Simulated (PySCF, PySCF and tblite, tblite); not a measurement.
# C4H8SSe: a path driven as ring inversion, and NMR exchange

Aim: the barrier and rate of ring inversion in C4H8SSe (`C1CSC[Se]C1`), and what it does to NMR lines.

Programs: PySCF 2.14.0 with density-fitted response routines of our own, and tblite 0.8.0. All values are computed, except where a source is named. Atoms count from 0 throughout.

### 1 The molecule as given

14 atoms, charge 0, multiplicity 1; geometry from: force field or distance geometry start.

Bonds of the start (Å): C0–C1 1.53, C0–C5 1.52, C0–H6 1.11, C0–H7 1.11, C1–H8 1.11, C1–H9 1.11, C1–S2 1.84, C3–H10 1.10, C3–H11 1.11, C3–Se4 1.96, C5–H12 1.10, C5–H13 1.11, S2–C3 1.81, Se4–C5 1.96.

### 2 GFN2-xTB relaxation, start minimum

The job: settings as JSON, then the geometry in Å.

```
{"job": {"xc": "GFN2-xTB", "basis": "xTB", "kind": "relax"}, "charge": 0, "multiplicity": 1}
C     -1.268900    -0.100200    -0.041500
C     -0.530300     1.213600    -0.321100
S      0.700000     1.574600     1.004500
C      1.803300     0.201600     0.595200
Se     0.970600    -1.488100     1.129800
C     -0.404800    -1.332100    -0.260000
H     -1.685200    -0.093700     0.989500
H     -2.131900    -0.151200    -0.737300
H     -0.022800     1.177700    -1.303400
H     -1.263900     2.040600    -0.326100
H      2.057300     0.186000    -0.478100
H      2.737000     0.312500     1.186800
H      0.070700    -1.301100    -1.251100
H     -1.032000    -2.240600    -0.209200
```

Started as:

```sh
$ OMP_NUM_THREADS=1 python ens_run.py task.json out
```

This one command runs the whole study; its stages follow in the order run.

Standard output:

```text
step      E/eV     max force
  0    -518.37020    0.818
  1    -518.41397    0.597
  2    -518.43850    0.331
  3    -518.44817    0.249
  4    -518.45459    0.168
  5    -518.45808    0.146
  6    -518.46060    0.119
  7    -518.46177    0.088
  8    -518.46264    0.076
  9    -518.46346    0.078
 10    -518.46431    0.070
 11    -518.46504    0.075
 12    -518.46570    0.077
 13    -518.46638    0.075
 14    -518.46709    0.070
 15    -518.46786    0.095
 16    -518.46867    0.108
 17    -518.46944    0.080
 18    -518.47004    0.065
 19    -518.47046    0.060
 20    -518.47077    0.047
 21    -518.47100    0.039
 22    -518.47114    0.027
 23    -518.47124    0.023
 24    -518.47131    0.024
 25    -518.47138    0.024
 26    -518.47143    0.022
 27    -518.47148    0.022
 28    -518.47153    0.026
 29    -518.47161    0.026
 30    -518.47171    0.027
 31    -518.47180    0.021
 32    -518.47186    0.018
 33    -518.47190    0.019
 34    -518.47195    0.021
 35    -518.47201    0.022
 36    -518.47205    0.016
 37    -518.47207    0.011
 38    -518.47208    0.009
 39    -518.47209    0.007
 40    -518.47210    0.008
 41    -518.47211    0.006
 42    -518.47211    0.007
 43    -518.47212    0.006
 44    -518.47212    0.006
 45    -518.47213    0.005
 46    -518.47213    0.004
 47    -518.47213    0.002
```

Relaxing gained 0.102 eV and moved the atoms by 0.07 Å on average (rms).

### 3 Relaxed scan, ring torsion 0 driven

The job: settings as JSON, then the geometry in Å.

```
{"job": {"xc": "GFN2-xTB", "basis": "xTB", "coordinate": [["t", [5, 0, 1, 2], 1.0]], "kind": "drive"}, "charge": 0, "multiplicity": 1}
C     -1.286503    -0.097614    -0.041809
C     -0.549194     1.200192    -0.339574
S      0.713940     1.599582     0.911860
C      1.828769     0.211348     0.625151
Se     1.021048    -1.541381     1.028169
C     -0.440175    -1.337480    -0.283146
H     -1.636972    -0.083296     0.993089
H     -2.163459    -0.149932    -0.694320
H     -0.056965     1.163578    -1.313398
H     -1.235437     2.045696    -0.317240
H      2.150257     0.211634    -0.417348
H      2.682259     0.338918     1.287737
H      0.013291    -1.319468    -1.277719
H     -1.041537    -2.242250    -0.183619
```

Standard output:

```text
point  coordinate     E/eV
  0    -60.300     -518.43005
  1    -47.600     -518.32590
  2    -34.400     -518.19149
  3    -20.900     -518.06164
  4     -6.300     -518.25884
  5      6.600     -518.30451
  6     20.000     -518.31683
  7     33.100     -518.32704
  8     45.900     -518.30637
  9     58.800     -518.24852
 10     73.500     -518.25899
```

The highest point is number 3, 8.5 kcal/mol above the first.

### 4 Relaxed scan, ring torsion 3 driven

The job: settings as JSON, then the geometry in Å.

```
{"job": {"xc": "GFN2-xTB", "basis": "xTB", "coordinate": [["t", [2, 3, 4, 5], 1.0]], "kind": "drive"}, "charge": 0, "multiplicity": 1}
C     -0.905688    -0.113087    -0.644116
C     -0.797518     1.157195     0.185485
S      0.901889     1.838188     0.207724
C      1.867625     0.297926     0.196259
Se     1.085389    -1.137889     1.274564
C     -0.533492    -1.362695     0.144058
H     -1.939388    -0.229998    -0.982144
H     -0.284463    -0.017481    -1.537417
H     -1.407191     1.959699    -0.226224
H     -1.096344     0.972510     1.219325
H      1.981842    -0.063175    -0.826618
H      2.843693     0.534376     0.617026
H     -0.355693    -2.207542    -0.523963
H     -1.327826    -1.629127     0.843914
```

Standard output:

```text
point  coordinate     E/eV
  0     52.500     -518.26131
  1     38.600     -518.19078
  2     24.400     -518.12965
  3     10.000     -518.11470
  4     -4.500     -518.15304
  5    -18.700     -518.23426
  6    -32.700     -518.33694
  7    -46.400     -518.42936
  8    -59.700     -518.47157
```

The highest point is number 3, 3.4 kcal/mol above the first.

### 5 Nudged elastic band, leg 1

The job: settings as JSON, then the geometry in Å.

```
{"job": {"xc": "GFN2-xTB", "basis": "xTB", "kind": "neb"}, "charge": 0, "multiplicity": 1}
C     -1.286503    -0.097614    -0.041809
C     -0.549194     1.200192    -0.339574
S      0.713940     1.599582     0.911860
C      1.828769     0.211348     0.625151
Se     1.021048    -1.541381     1.028169
C     -0.440175    -1.337480    -0.283146
H     -1.636972    -0.083296     0.993089
H     -2.163459    -0.149932    -0.694320
H     -0.056965     1.163578    -1.313398
H     -1.235437     2.045696    -0.317240
H      2.150257     0.211634    -0.417348
H      2.682259     0.338918     1.287737
H      0.013291    -1.319468    -1.277719
H     -1.041537    -2.242250    -0.183619
```

Standard output:

```text
image   E - E0 / eV
  0       0.0000
  1       0.1071
  2       0.3592
  3       0.4857
  4       0.2699
  5       0.1565
  6       0.1447
```

The highest point is number 3, 11.2 kcal/mol above the first.

### 6 Saddle search, leg 1

The job: settings as JSON, then the geometry in Å.

```
{"job": {"xc": "GFN2-xTB", "basis": "xTB", "kind": "saddle"}, "charge": 0, "multiplicity": 1}
C     -1.311293    -0.116834    -0.229623
C     -0.700436     1.291393    -0.235180
S      1.116809     1.589967    -0.042006
C      1.934943     0.078301     0.578423
Se     0.776935    -1.247275     1.409511
C     -0.358628    -1.300071    -0.196426
H     -1.968344    -0.200365     0.639953
H     -1.934230    -0.218638    -1.122395
H     -0.903232     1.786944    -1.184374
H     -1.147913     1.886603     0.560465
H      2.431278    -0.408223    -0.264558
H      2.675205     0.407077     1.307049
H      0.314617    -1.318510    -1.056658
H     -0.925712    -2.230369    -0.164180
```

Standard output:

```text
step      E/eV     max force
  0    -517.98645   0.0312
  1    -517.98923   0.0686
  2    -517.98776   0.0185
  3    -517.98935   0.0347
  4    -517.99075   0.0394
  5    -517.99217   0.0413
  6    -517.99384   0.0211
  7    -517.99624   0.0645
  8    -517.99486   0.0100
  9    -517.99640   0.0224
 10    -517.99823   0.0250
 11    -518.00038   0.0164
 12    -518.00380   0.0404
 13    -518.00172   0.0122
 14    -518.00374   0.0184
 15    -518.00597   0.0205
 16    -518.00841   0.0171
 17    -518.01209   0.0293
 18    -518.01613   0.0319
 19    -518.02046   0.0319
 20    -518.02502   0.0310
 21    -518.03165   0.0314
 22    -518.04048   0.0779
 23    -518.03546   0.0232
 24    -518.04066   0.0335
 25    -518.04577   0.0370
 26    -518.05073   0.0261
 27    -518.05686   0.0545
 28    -518.05337   0.0207
 29    -518.05684   0.0269
 30    -518.06009   0.0286
 31    -518.06314   0.0215
 32    -518.06688   0.0405
 33    -518.07026   0.0468
 34    -518.07336   0.0490
 35    -518.07627   0.0500
 36    -518.07919   0.0305
 37    -518.08292   0.0771
 38    -518.08085   0.0177
 39    -518.08317   0.0298
 40    -518.08569   0.0345
 41    -518.08851   0.0236
 42    -518.09252   0.0533
 43    -518.09017   0.0185
 44    -518.09254   0.0251
 45    -518.09500   0.0260
 46    -518.09755   0.0206
 47    -518.10106   0.0337
 48    -518.10450   0.0415
 49    -518.10772   0.0446
 50    -518.11060   0.0399
 51    -518.11370   0.0366
 52    -518.11492   0.1229
 53    -518.11498   0.0112
 54    -518.11584   0.0367
 55    -518.11546   0.0079
 56    -518.11592   0.0061
 57    -518.11611   0.0185
 58    -518.11614   0.0014
lowest wavenumbers (cm-1): -142.1 61.3 224.9 238.1 320.3 418.6
```

Point group C1; 1 imaginary mode, 142i cm⁻¹, carried by C3, H10, H11, Se4. It was not shown to link both ends.

### 7 Saddle search, leg 1

The job: settings as JSON, then the geometry in Å.

```
{"job": {"xc": "GFN2-xTB", "basis": "xTB", "kind": "saddle"}, "charge": 0, "multiplicity": 1}
C     -1.257443    -0.105096    -0.252412
C     -0.653481     1.306759    -0.187335
S      0.984375     1.664703     0.578513
C      1.900668     0.113208     0.532625
Se     0.900013    -1.352921     1.364005
C     -0.374641    -1.341938    -0.126329
H     -2.001273    -0.172444     0.547794
H     -1.794269    -0.185056    -1.199581
H     -0.547243     1.694922    -1.203438
H     -1.322784     1.968448     0.357494
H      2.135927    -0.170852    -0.494372
H      2.813013     0.291563     1.099279
H      0.229786    -1.494715    -1.026380
H     -1.012648    -2.216581     0.010136
```

Standard output:

```text
step      E/eV     max force
  0    -518.06164   0.7650
  1    -518.04697   0.2370
  2    -518.01492   0.2431
  3    -517.97769   0.3039
  4    -517.96708   0.3300
  5    -517.96551   0.3342
  6    -517.98012   0.0812
  7    -517.98408   0.1397
  8    -517.98261   0.0175
  9    -517.98516   0.0385
 10    -517.98374   0.0122
 11    -517.98516   0.0114
 12    -517.98683   0.0229
 13    -517.98825   0.0262
 14    -517.98950   0.0257
 15    -517.99064   0.0257
 16    -517.99221   0.0251
 17    -517.99428   0.0778
 18    -517.99318   0.0101
 19    -517.99459   0.0256
 20    -517.99628   0.0290
 21    -517.99833   0.0178
 22    -518.00160   0.0480
 23    -517.99962   0.0122
 24    -518.00160   0.0197
 25    -518.00382   0.0219
 26    -518.00631   0.0171
 27    -518.01010   0.0328
 28    -518.01436   0.0355
 29    -518.01901   0.0355
 30    -518.02395   0.0350
 31    -518.03120   0.0346
 32    -518.04042   0.0885
 33    -518.03525   0.0230
 34    -518.04074   0.0350
 35    -518.04614   0.0392
 36    -518.05137   0.0275
 37    -518.05771   0.0609
 38    -518.05414   0.0216
 39    -518.05775   0.0285
 40    -518.06111   0.0308
 41    -518.06425   0.0220
 42    -518.06806   0.0440
 43    -518.07149   0.0519
 44    -518.07466   0.0542
 45    -518.07768   0.0554
 46    -518.08085   0.0334
 47    -518.08490   0.0856
 48    -518.08269   0.0185
 49    -518.08526   0.0336
 50    -518.08812   0.0377
 51    -518.09129   0.0251
 52    -518.09572   0.0567
 53    -518.09314   0.0186
 54    -518.09576   0.0264
 55    -518.09845   0.0259
 56    -518.10221   0.0247
 57    -518.10684   0.0730
 58    -518.10428   0.0170
 59    -518.10699   0.0238
 60    -518.10947   0.0282
 61    -518.11168   0.0154
 62    -518.11394   0.0438
 63    -518.11274   0.0095
 64    -518.11398   0.0133
 65    -518.11494   0.0153
 66    -518.11563   0.0081
 67    -518.11606   0.0251
 68    -518.11589   0.0033
lowest wavenumbers (cm-1): -143.7 63.2 225.5 237.5 322.3 420.0
```

Point group C1; 1 imaginary mode, 144i cm⁻¹, carried by C3, H10, H11, Se4. It was not shown to link both ends.

### 8 Nudged elastic band, leg 2

The job: settings as JSON, then the geometry in Å.

```
{"job": {"xc": "GFN2-xTB", "basis": "xTB", "kind": "neb"}, "charge": 0, "multiplicity": 1}
C     -1.346896    -0.107903    -0.292585
C     -0.555275     1.191373    -0.143840
S      1.108389     1.061784    -0.877513
C      1.903934     0.220576     0.504007
Se     0.840202    -1.304840     1.235088
C     -0.469511    -1.351716    -0.236487
H     -2.097954    -0.145531     0.499640
H     -1.865559    -0.112600    -1.254484
H     -1.054785     2.018501    -0.644129
H     -0.406943     1.447405     0.905807
H      2.862377    -0.156999     0.149951
H      2.056969     0.927235     1.320865
H      0.113073    -1.462786    -1.153323
H     -1.066897    -2.249861    -0.080213
```

Standard output:

```text
image   E - E0 / eV
  0       0.0000
  1       0.0234
  2       0.0709
  3       0.1268
  4       0.0992
  5       0.0596
  6       0.0299
```

The highest point is number 3, 2.9 kcal/mol above the first.

### 9 Saddle search, leg 2

The job: settings as JSON, then the geometry in Å.

```
{"job": {"xc": "GFN2-xTB", "basis": "xTB", "kind": "saddle"}, "charge": 0, "multiplicity": 1}
C     -1.235773    -0.102268    -0.523083
C     -0.674233     1.186723     0.056680
S      0.997096     1.498426    -0.594211
C      1.947081     0.266258     0.370451
Se     0.875769    -1.067893     1.335363
C     -0.509396    -1.368465    -0.043534
H     -2.294957    -0.165006    -0.265674
H     -1.158198    -0.040878    -1.611110
H     -1.274923     2.046111    -0.233734
H     -0.606218     1.145357     1.145103
H      2.614895    -0.243245    -0.324923
H      2.532793     0.796251     1.123535
H     -0.012436    -1.884781    -0.866122
H     -1.201500    -2.066592     0.431260
```

Standard output:

```text
step      E/eV     max force
  0    -518.20065   0.0538
  1    -518.21187   0.1267
  2    -518.20548   0.0419
  3    -518.21112   0.0562
  4    -518.21547   0.0879
  5    -518.21906   0.0970
  6    -518.22255   0.0674
  7    -518.22652   0.1170
  8    -518.22818   0.0606
  9    -518.22827   0.0117
 10    -518.22829   0.0062
 11    -518.22829   0.0000
lowest wavenumbers (cm-1): -86.4 153.0 238.4 242.1 280.3 435.7
```

Point group C1; 1 imaginary mode, 86i cm⁻¹, carried by C5, S2, C0, C3. Steps downhill from it reached both ends.

### 10 Nudged elastic band, leg 3

The job: settings as JSON, then the geometry in Å.

```
{"job": {"xc": "GFN2-xTB", "basis": "xTB", "kind": "neb"}, "charge": 0, "multiplicity": 1}
C     -0.905688    -0.113087    -0.644116
C     -0.797518     1.157195     0.185485
S      0.901889     1.838188     0.207724
C      1.867625     0.297926     0.196259
Se     1.085389    -1.137889     1.274564
C     -0.533492    -1.362695     0.144058
H     -1.939388    -0.229998    -0.982144
H     -0.284463    -0.017481    -1.537417
H     -1.407191     1.959699    -0.226224
H     -1.096344     0.972510     1.219325
H      1.981842    -0.063175    -0.826618
H      2.843693     0.534376     0.617026
H     -0.355693    -2.207542    -0.523963
H     -1.327826    -1.629127     0.843914
```

Standard output:

```text
image   E - E0 / eV
  0       0.0000
  1       0.0699
  2       0.1778
  3       0.1643
  4       0.0252
  5      -0.1240
  6      -0.1745
```

The highest point is number 2, 4.1 kcal/mol above the first.

### 11 Saddle search, leg 3

The job: settings as JSON, then the geometry in Å.

```
{"job": {"xc": "GFN2-xTB", "basis": "xTB", "kind": "saddle"}, "charge": 0, "multiplicity": 1}
C     -1.003329    -0.154362    -0.659199
C     -0.800538     1.122150     0.143175
S      0.881728     1.796214    -0.049043
C      1.979253     0.361288     0.227481
Se     1.271174    -1.415262     0.737655
C     -0.628797    -1.384985     0.139339
H     -2.057831    -0.244096    -0.935689
H     -0.421972    -0.101607    -1.582690
H     -1.437866     1.928392    -0.217366
H     -0.989559     0.964905     1.206338
H      2.571937     0.235524    -0.680124
H      2.637236     0.630903     1.054770
H     -0.782123    -2.296555    -0.440563
H     -1.219312    -1.442508     1.055916
```

Standard output:

```text
step      E/eV     max force
  0    -518.11979   0.0695
  1    -518.11447   0.0972
  2    -518.11343   0.2077
  3    -518.11427   0.0411
  4    -518.11536   0.0543
  5    -518.11601   0.0281
  6    -518.11613   0.0022
lowest wavenumbers (cm-1): -142.0 62.0 224.9 238.1 320.4 418.7
```

Point group C1; 1 imaginary mode, 142i cm⁻¹, carried by C3, H11, H10, Se4. Steps downhill from it reached both ends.

### 12 Shieldings, start: PBE0/pcSseg-1 in cyclohexane

The job: settings as JSON, then the geometry in Å.

```
{"job": {"kind": "nmr", "xc": "PBE0", "basis": "pcSseg-1", "solvent": "cyclohexane", "pop": false}, "charge": 0, "multiplicity": 1}
C     -1.286503    -0.097614    -0.041809
C     -0.549194     1.200192    -0.339574
S      0.713940     1.599582     0.911860
C      1.828769     0.211348     0.625151
Se     1.021048    -1.541381     1.028169
C     -0.440175    -1.337480    -0.283146
H     -1.636972    -0.083296     0.993089
H     -2.163459    -0.149932    -0.694320
H     -0.056965     1.163578    -1.313398
H     -1.235437     2.045696    -0.317240
H      2.150257     0.211634    -0.417348
H      2.682259     0.338918     1.287737
H      0.013291    -1.319468    -1.277719
H     -1.041537    -2.242250    -0.183619
```

Standard output:

```text
coarse grid: 54144 points
cycle   1  E = -2956.0528003259  dE = -4.213e-01  |g| = 6.865e-01  |ddm| = 3.581e+00
cycle   2  E = -2956.0599988887  dE = -7.199e-03  |g| = 4.250e-01  |ddm| = 5.319e-01
cycle   3  E = -2956.0754742409  dE = -1.548e-02  |g| = 1.296e-01  |ddm| = 3.625e-01
cycle   4  E = -2956.0787946094  dE = -3.320e-03  |g| = 3.288e-02  |ddm| = 1.563e-01
cycle   5  E = -2956.0790870335  dE = -2.924e-04  |g| = 5.922e-03  |ddm| = 3.509e-02
cycle   6  E = -2956.0790953304  dE = -8.297e-06  |g| = 1.062e-03  |ddm| = 7.808e-03
final grid: 112632 points
cycle   7  E = -2956.0790577769  dE = -9.834e-08  |g| = 1.258e-03  |ddm| = 3.728e-03
cycle   8  E = -2956.0790575564  dE =  2.204e-07  |g| = 1.647e-03  |ddm| = 2.991e-03
cycle   9  E = -2956.0790581688  dE = -6.124e-07  |g| = 1.525e-04  |ddm| = 1.548e-03
cycle  10  E = -2956.0790581746  dE = -5.859e-09  |g| = 3.377e-05  |ddm| = 1.744e-04
cycle  11  E = -2956.0790581749  dE = -2.642e-10  |g| = 2.949e-06  |ddm| = 2.947e-05
converged SCF energy = -2956.0790581749

GIAO shielding tensors (ppm)
atom      isotropic    diamagn.    paramagn.     s11        s22        s33       span
  0 C      154.596     245.839     -91.243    142.152    144.219    177.418     35.267
  1 C      147.986     247.942     -99.956    140.232    148.416    155.312     15.080
  2 S      465.938    1054.385    -588.447    322.341    521.783    553.689    231.348
  3 C      144.235     248.390    -104.155    122.696    149.778    160.232     37.536
  4 Se    1475.960    2996.952   -1520.992    957.098   1708.125   1762.656    805.557
  5 C      151.571     245.576     -94.005    144.999    149.398    160.316     15.317
  6 H       29.692      28.973       0.719     26.991     27.659     34.425      7.434
  7 H       29.390      28.881       0.509     24.396     27.299     36.476     12.080
  8 H       28.919      29.826      -0.907     24.533     27.740     34.483      9.950
  9 H       28.944      29.073      -0.130     23.279     26.915     36.638     13.359
 10 H       27.285      29.015      -1.729     19.952     27.732     34.172     14.219
 11 H       28.228      28.700      -0.472     21.984     26.696     36.004     14.020
 12 H       28.616      29.359      -0.743     23.340     27.613     34.895     11.555
 13 H       29.033      28.721       0.312     23.007     26.925     37.167     14.160
```

Wall time 17 s (1 thread of Arm Neoverse V2, shared host); peak memory 0.9 GiB.

In short: HOMO -6.05 eV, LUMO 0.11 eV; dipole 2.54 D.

[end of part 1 of 2]
